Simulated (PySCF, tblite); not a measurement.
**C3H9B2N: geometry, infrared bands and NMR shifts**

Wanted: the infrared bands and NMR shifts of C3H9B2N (`BN(B)CC=C`), by calculation.

Programs: tblite 0.8.0 and PySCF 2.14.0, with density-fitted response routines of our own. Each step states its level of theory. These are calculated values for one molecule in the gas phase, unless marked as measured. Atoms count from 0, in the outputs and in this text.

**1. The starting structure**

15 atoms, charge 0, multiplicity 1; geometry from: force field or distance geometry start.

Bonds of the start (Å): B0–N1 1.52, N1–B2 1.54, N1–C3 1.48, C3–C4 1.49, C4–C5 1.33, B0–H6 1.19, B0–H7 1.19, B2–H8 1.18, B2–H9 1.19, C3–H10 1.12, C3–H11 1.12, C4–H12 1.08, C5–H13 1.09, C5–H14 1.09.

**2. Optimising the geometry with GFN2-xTB**

Job settings and geometry (Å):

```
{"job": {"kind": "relax", "xc": "GFN2-xTB", "basis": "xTB"}, "charge": 0, "multiplicity": 1}
B     -1.681800     0.486400    -0.427800
N     -0.662800     0.020600     0.594200
B     -1.370400    -0.937400     1.566200
C      0.465500    -0.674800    -0.056600
C      1.357700     0.290300    -0.764300
C      2.020400     1.246200    -0.119900
H     -2.209800    -0.277000    -1.164500
H     -1.908700     1.647600    -0.538600
H     -1.438900    -0.672200     2.713200
H     -1.839700    -1.955900     1.178900
H      1.091900    -1.205100     0.709400
H      0.101600    -1.460300    -0.763500
H      1.466700     0.208400    -1.838400
H      2.670500     1.931800    -0.664400
H      1.933200     1.359400     0.962000
```

The run is started by

```bash
> OMP_NUM_THREADS=1 python probes_run.py task.json out
```

The driver reads the jobs from task.json and runs them one after another.

Standard output:

```text
step      E/eV     max force
  0    -444.70113    1.762
  1    -444.79927    0.901
  2    -444.84023    0.875
  3    -444.86195    0.426
  4    -444.89092    0.544
  5    -444.91613    0.452
  6    -444.95463    0.616
  7    -445.01956    0.709
  8    -445.07876    0.968
  9    -445.16049    1.086
 10    -445.28994    1.108
 11    -445.41779    1.277
 12    -445.58573    1.374
 13    -445.77998    1.126
 14    -445.97935    1.386
 15    -446.15696    1.456
 16    -446.34421    1.114
 17    -446.47277    0.754
 18    -446.56482    0.561
 19    -446.60566    0.476
 20    -446.64531    0.423
 21    -446.65930    0.467
 22    -446.67455    0.336
 23    -446.68599    0.306
 24    -446.69403    0.240
 25    -446.70005    0.195
 26    -446.70561    0.171
 27    -446.71033    0.160
 28    -446.71428    0.167
 29    -446.71739    0.157
 30    -446.72002    0.136
 31    -446.72243    0.105
 32    -446.72479    0.109
 33    -446.72714    0.133
 34    -446.72937    0.136
 35    -446.73136    0.106
 36    -446.73294    0.093
 37    -446.73404    0.080
 38    -446.73475    0.072
 39    -446.73523    0.058
 40    -446.73562    0.049
 41    -446.73602    0.043
 42    -446.73640    0.049
 43    -446.73675    0.050
 44    -446.73718    0.047
 45    -446.73763    0.056
 46    -446.73808    0.056
 47    -446.73842    0.038
 48    -446.73867    0.041
 49    -446.73889    0.041
 50    -446.73915    0.044
 51    -446.73947    0.045
 52    -446.73983    0.047
 53    -446.74017    0.051
 54    -446.74050    0.045
 55    -446.74085    0.050
 56    -446.74126    0.048
 57    -446.74175    0.056
 58    -446.74232    0.063
 59    -446.74292    0.068
 60    -446.74350    0.071
 61    -446.74399    0.054
 62    -446.74441    0.058
 63    -446.74495    0.055
 64    -446.74583    0.085
 65    -446.74703    0.108
 66    -446.74820    0.103
 67    -446.74905    0.075
 68    -446.74980    0.067
 69    -446.75085    0.075
 70    -446.75232    0.091
 71    -446.75372    0.113
 72    -446.75365    0.176
 73    -446.75615    0.096
 74    -446.75748    0.077
 75    -446.76078    0.139
 76    -446.76387    0.199
 77    -446.76787    0.194
 78    -446.77558    0.171
 79    -446.77836    0.166
 80    -446.77232    0.355
 81    -446.78293    0.126
 82    -446.78441    0.096
 83    -446.78615    0.066
 84    -446.78661    0.060
 85    -446.78721    0.051
 86    -446.78775    0.052
 87    -446.78822    0.060
 88    -446.78871    0.063
 89    -446.78932    0.067
 90    -446.79022    0.069
 91    -446.79135    0.070
 92    -446.79244    0.065
 93    -446.79326    0.062
 94    -446.79382    0.045
 95    -446.79433    0.055
 96    -446.79498    0.078
 97    -446.79592    0.084
 98    -446.79716    0.110
 99    -446.79872    0.090
100    -446.80012    0.149
101    -446.80203    0.101
102    -446.80335    0.072
103    -446.80510    0.098
104    -446.80651    0.125
105    -446.80820    0.129
106    -446.81033    0.121
107    -446.81200    0.130
108    -446.81356    0.101
109    -446.81442    0.077
110    -446.81579    0.098
111    -446.81710    0.092
112    -446.81821    0.129
113    -446.81969    0.089
114    -446.82135    0.081
115    -446.82260    0.047
116    -446.82300    0.044
117    -446.82335    0.046
118    -446.82359    0.035
119    -446.82391    0.043
120    -446.82434    0.054
121    -446.82486    0.051
122    -446.82539    0.061
123    -446.82571    0.066
124    -446.82588    0.158
125    -446.82636    0.067
126    -446.82665    0.049
127    -446.82705    0.031
128    -446.82757    0.048
129    -446.82835    0.059
130    -446.82917    0.094
131    -446.82957    0.070
132    -446.83008    0.105
133    -446.83043    0.078
134    -446.83093    0.042
135    -446.83112    0.043
136    -446.83139    0.038
137    -446.83157    0.031
138    -446.83189    0.034
139    -446.83222    0.047
140    -446.83261    0.050
141    -446.83293    0.038
142    -446.83315    0.028
143    -446.83327    0.032
144    -446.83334    0.030
145    -446.83340    0.021
146    -446.83346    0.018
147    -446.83351    0.012
148    -446.83357    0.015
149    -446.83360    0.013
150    -446.83365    0.014
151    -446.83368    0.010
152    -446.83370    0.010
153    -446.83373    0.010
154    -446.83375    0.013
155    -446.83377    0.012
156    -446.83379    0.008
```

Along the way: (not every step is listed)

| step | energy from step 0 (eV) | largest force (eV/Å) |
| --- | --- | --- |
| 0 | 0.0000 | 1.7623 |
| 1 | -0.0981 | 0.9005 |
| 2 | -0.1391 | 0.8747 |
| 3 | -0.1608 | 0.4258 |
| 4 | -0.1898 | 0.5439 |
| 5 | -0.2150 | 0.4521 |
| 6 | -0.2535 | 0.6158 |
| 7 | -0.3184 | 0.7088 |
| 8 | -0.3776 | 0.9685 |
| 22 | -1.9734 | 0.3358 |
| 36 | -2.0318 | 0.0932 |
| 50 | -2.0380 | 0.0441 |
| 64 | -2.0447 | 0.0850 |
| 78 | -2.0745 | 0.1714 |
| 92 | -2.0913 | 0.0649 |
| 106 | -2.1092 | 0.1210 |
| 120 | -2.1232 | 0.0541 |
| 134 | -2.1298 | 0.0418 |
| 148 | -2.1324 | 0.0151 |
| 151 | -2.1326 | 0.0100 |
| 152 | -2.1326 | 0.0104 |
| 153 | -2.1326 | 0.0102 |
| 154 | -2.1326 | 0.0129 |
| 155 | -2.1326 | 0.0116 |
| 156 | -2.1327 | 0.0084 |

Close pairs (by a distance rule), those that changed most:

```
  bond  before (Å)  after (Å)  change (Å)
 N1–B2       1.537      1.412      -0.126
 B0–N1       1.517      1.412      -0.105
C3–H10       1.123      1.096      -0.027
C3–H11       1.118      1.096      -0.022
 B0–H7       1.188      1.168      -0.021
 N1–C3       1.477      1.459      -0.017
C5–H14       1.091      1.077      -0.014
C5–H13       1.090      1.076      -0.014
```

The final coordinates are the input of the step that follows.

**3. Infrared spectrum with GFN2-xTB**

Job settings and geometry (Å):

```
{"job": {"kind": "ir", "xc": "GFN2-xTB", "basis": "xTB"}, "charge": 0, "multiplicity": 1}
B     -1.743894     0.542267    -0.355974
N     -0.829552    -0.315301     0.293483
B     -0.861920    -0.578830     1.680037
C      0.240920    -0.910967    -0.499749
C      1.473460    -0.055496    -0.590515
C      1.631900     1.129535    -0.033920
H     -1.655308     0.714046    -1.512414
H     -2.582554     1.063134     0.267347
H     -1.696825    -0.092582     2.335760
H     -0.058136    -1.290116     2.152590
H      0.526665    -1.875758    -0.065786
H     -0.117411    -1.100017    -1.518069
H      2.268272    -0.499334    -1.176352
H      2.545803     1.687847    -0.142739
H      0.854167     1.589561     0.552374
```

Standard output:

```text
mode    cm-1     km/mol
  1      26.8      0.01
  2     101.2      0.06
  3     170.1      0.02
  4     271.1      0.70
  5     386.4      0.01
  6     388.2      0.04
  7     413.8      2.17
  8     437.4      0.19
  9     549.6      3.60
 10     604.6      2.09
 11     854.9    292.47
 12     859.0      0.40
 13     864.4      0.69
 14     879.8     11.74
 15     892.9      6.94
 16     938.4     23.94
 17     954.0      0.36
 18     984.0      4.45
 19    1023.4      8.36
 20    1068.6      9.68
 21    1148.4      0.24
 22    1190.2      0.21
 23    1210.6     46.30
 24    1282.2     12.39
 25    1303.4     84.04
 26    1317.9      2.68
 27    1384.4    330.64
 28    1407.8      0.59
 29    1456.1      5.40
 30    1720.9     14.98
 31    2612.4    260.63
 32    2617.9     20.37
 33    2666.4      1.99
 34    2677.4    290.79
 35    2913.3     26.57
 36    2936.0     39.16
 37    3053.0     41.64
 38    3107.6     14.18
 39    3131.0     45.56
```

Which atoms move in the most intense modes:

```csv
cm⁻¹,km/mol,atoms
855,292.5,"H7 19 %, H6 18 %, H8 17 %, H9 16 %"
1211,46.3,"H11 27 %, H10 26 %, H9 12 %, H6 11 %"
1303,84.0,"N1 28 %, H12 14 %, B0 13 %, B2 13 %"
1384,330.6,"N1 51 %, B2 17 %, B0 17 %"
2612,260.6,"H9 64 %, H6 22 %"
2677,290.8,"H7 48 %, H8 38 %"
3053,41.6,H12 92 %
3131,45.6,"H13 52 %, H14 38 %"
```

**4. Shielding tensors: PBE0/pcSseg-1**

Same as in step 3 but for these lines:

```diff
@@ -1,2 +1,2 @@
-{"job": {"kind": "ir", "xc": "GFN2-xTB", "basis": "xTB"}, "charge": 0, "multiplicity": 1}
+{"job": {"kind": "nmr", "xc": "PBE0", "basis": "pcSseg-1"}, "charge": 0, "multiplicity": 1}
 B     -1.743894     0.542267    -0.355974
```

Method: GIAO PBE0/pcSseg-1 NMR shielding, non-relativistic, gas phase.

Standard output:

```text
coarse grid: 12072 points
cycle   1  E = -223.8139128600  dE =  5.032e-01  |g| = 3.326e-01  |ddm| = 3.239e+00
cycle   2  E = -223.8140419221  dE = -1.291e-04  |g| = 3.528e-01  |ddm| = 5.927e-01
cycle   3  E = -223.8442094932  dE = -3.017e-02  |g| = 7.086e-02  |ddm| = 3.245e-01
cycle   4  E = -223.8451539706  dE = -9.445e-04  |g| = 2.737e-02  |ddm| = 5.915e-02
cycle   5  E = -223.8453204064  dE = -1.664e-04  |g| = 5.707e-03  |ddm| = 2.223e-02
cycle   6  E = -223.8453280165  dE = -7.610e-06  |g| = 1.911e-03  |ddm| = 6.116e-03
final grid: 115384 points
cycle   7  E = -223.8780722325  dE = -3.762e-05  |g| = 8.743e-03  |ddm| = 2.740e-02
cycle   8  E = -223.8780542878  dE =  1.794e-05  |g| = 1.249e-02  |ddm| = 1.694e-02
cycle   9  E = -223.8780914259  dE = -3.714e-05  |g| = 1.455e-03  |ddm| = 9.664e-03
cycle  10  E = -223.8780919324  dE = -5.064e-07  |g| = 2.639e-04  |ddm| = 1.153e-03
cycle  11  E = -223.8780919481  dE = -1.577e-08  |g| = 1.000e-04  |ddm| = 2.808e-04
cycle  12  E = -223.8780919503  dE = -2.154e-09  |g| = 3.856e-05  |ddm| = 9.237e-05
cycle  13  E = -223.8780919506  dE = -3.433e-10  |g| = 5.270e-06  |ddm| = 3.441e-05
converged SCF energy = -223.8780919506

GIAO shielding tensors (ppm)
atom      isotropic    diamagn.    paramagn.     s11        s22        s33       span
  0 B       44.876     197.380    -152.504      2.768     26.340    105.518    102.750
  1 N       61.269     324.200    -262.931   -119.328     52.108    251.026    370.354
  2 B       44.866     197.132    -152.267      2.969     26.467    105.160    102.191
  3 C      120.928     245.955    -125.027     94.498    115.404    152.881     58.383
  4 C       37.823     257.365    -219.543    -81.045     39.647    154.866    235.910
  5 C       66.303     256.319    -190.016    -46.793     66.725    178.976    225.769
  6 H       26.256      31.399      -5.143     22.969     26.710     29.089      6.120
  7 H       26.037      31.402      -5.365     24.216     26.592     27.302      3.087
  8 H       26.049      31.258      -5.209     24.241     26.586     27.319      3.078
  9 H       26.257      31.202      -4.945     22.984     26.727     29.060      6.076
 10 H       27.281      30.475      -3.194     23.797     26.813     31.233      7.436
 11 H       27.283      30.523      -3.241     23.824     26.775     31.249      7.425
 12 H       25.198      30.568      -5.371     24.135     24.282     27.175      3.040
 13 H       26.105      29.133      -3.027     23.969     25.388     28.960      4.991
 14 H       26.532      33.455      -6.923     23.429     25.296     30.871      7.443
```

Run time: 43 s. Hardware: 1 thread of Intel Xeon at 2.50GHz, shared host; peak memory 0.71 GiB.

Shifts follow as δ = σ(reference) − σ, with reference shieldings (ppm) from runs at the same level and on the same kind of geometry: 1H TMS 31.72, 13C TMS 186.9, 15N NH3 267.7, 11B BF3·OEt2 100.1. The references are single molecules in the gas phase, so shifts against H2O, NH3, PH3, H3PO4 or CFCl3 are not on the usual liquid scales and can be off by tens of ppm. Atoms listed in one row are averaged.

| atoms | environment | σ (ppm) | δ (ppm) | δ scaled to CDCl3 |
| --- | --- | --- | --- | --- |
| C4 | alkene CH | 37.8 | 149.1 | 143.6 |
| C5 | terminal =CH2 carbon | 66.3 | 120.6 | 115.8 |
| C3 | allylic sp3 CH2 bonded to N | 120.9 | 66.0 | 62.5 |
| H12 | hydrogen on an alkene CH | 25.20 | 6.52 | 6.25 |
| H13 | hydrogen on a terminal =CH2 carbon | 26.11 | 5.61 | 5.40 |
| H6, H7, H8, H9 | hydrogen on a boron bonded to N | 26.15 | 5.57 | – |
| H14 | hydrogen on a terminal =CH2 carbon | 26.53 | 5.18 | 4.99 |
| H10, H11 | hydrogen on an allylic sp3 CH2 bonded to N | 27.28 | 4.44 | 4.29 |
| B0, B2 | boron bonded to N, 2 H | 44.9 | 55.2 | – |
| N1 | nitrogen bonded to C, 2 B | 61.3 | 206.5 | – |

The scaled column applies a straight-line fit of computed shieldings to shifts measured in CDCl3 (root-mean-square error 0.16 ppm for H, 1.9 ppm for C).

Charges from the same density, by scheme (e):

```csv
atoms,Mulliken,IAO,Hirshfeld,ESP fit
"B0, B2",0.17,0.05,0.14,0.14
N1,-0.63,-0.27,-0.13,0.02
C3,0.07,-0.15,-0.01,-0.30
C4,-0.27,-0.14,-0.04,0.00
C5,-0.15,-0.32,-0.11,-0.52
```

Mayer bond orders: B0–N1 1.17, N1–B2 1.18, N1–C3 0.91, C3–C4 1.03, C4–C5 2.00.

**5. What came out**

| quantity | value |
| --- | --- |
| strongest single infrared mode (GFN2-xTB) | 1384 cm⁻¹, 331 km/mol |
| zero-point energy (GFN2-xTB) | 74.1 kcal/mol |
| 13C shifts against TMS (PBE0/pcSseg-1) | 149.1, 120.6, 66.0 ppm |
| 1H shifts against TMS (PBE0/pcSseg-1, means over atoms taken as alike) | 6.52, 5.61, 5.57, 5.18, 4.44 ppm |
| 11B shifts against BF3·OEt2 (PBE0/pcSseg-1, means over atoms taken as alike) | 55.2 ppm |
| 15N shifts against NH3 (PBE0/pcSseg-1) | 206.5 ppm |

Over 156 steps the energy fell by 2.133 eV; of the close pairs, N1–B2 changed most, 1.537 to 1.412 Å. All 39 modes are real, so the xTB geometry is a minimum. The strongest single mode, at 1384 cm⁻¹, moves mainly N1. GFN2-xTB is a fitted tight-binding method: band positions and strengths are rough. Its intensities can rank the bands wrongly. The most deshielded carbon is C4 (alkene CH), at 149.1 ppm: the olefinic region. H12 (hydrogen on an alkene CH) lies farthest downfield among hydrogen, at 6.52 ppm; a vinylic proton, deshielded by the sp2 carbon and the C=C anisotropy. At PBE0/pcSseg-1: The widest tensor belongs to N1: span 370 ppm, with a paramagnetic part of -263 ppm.
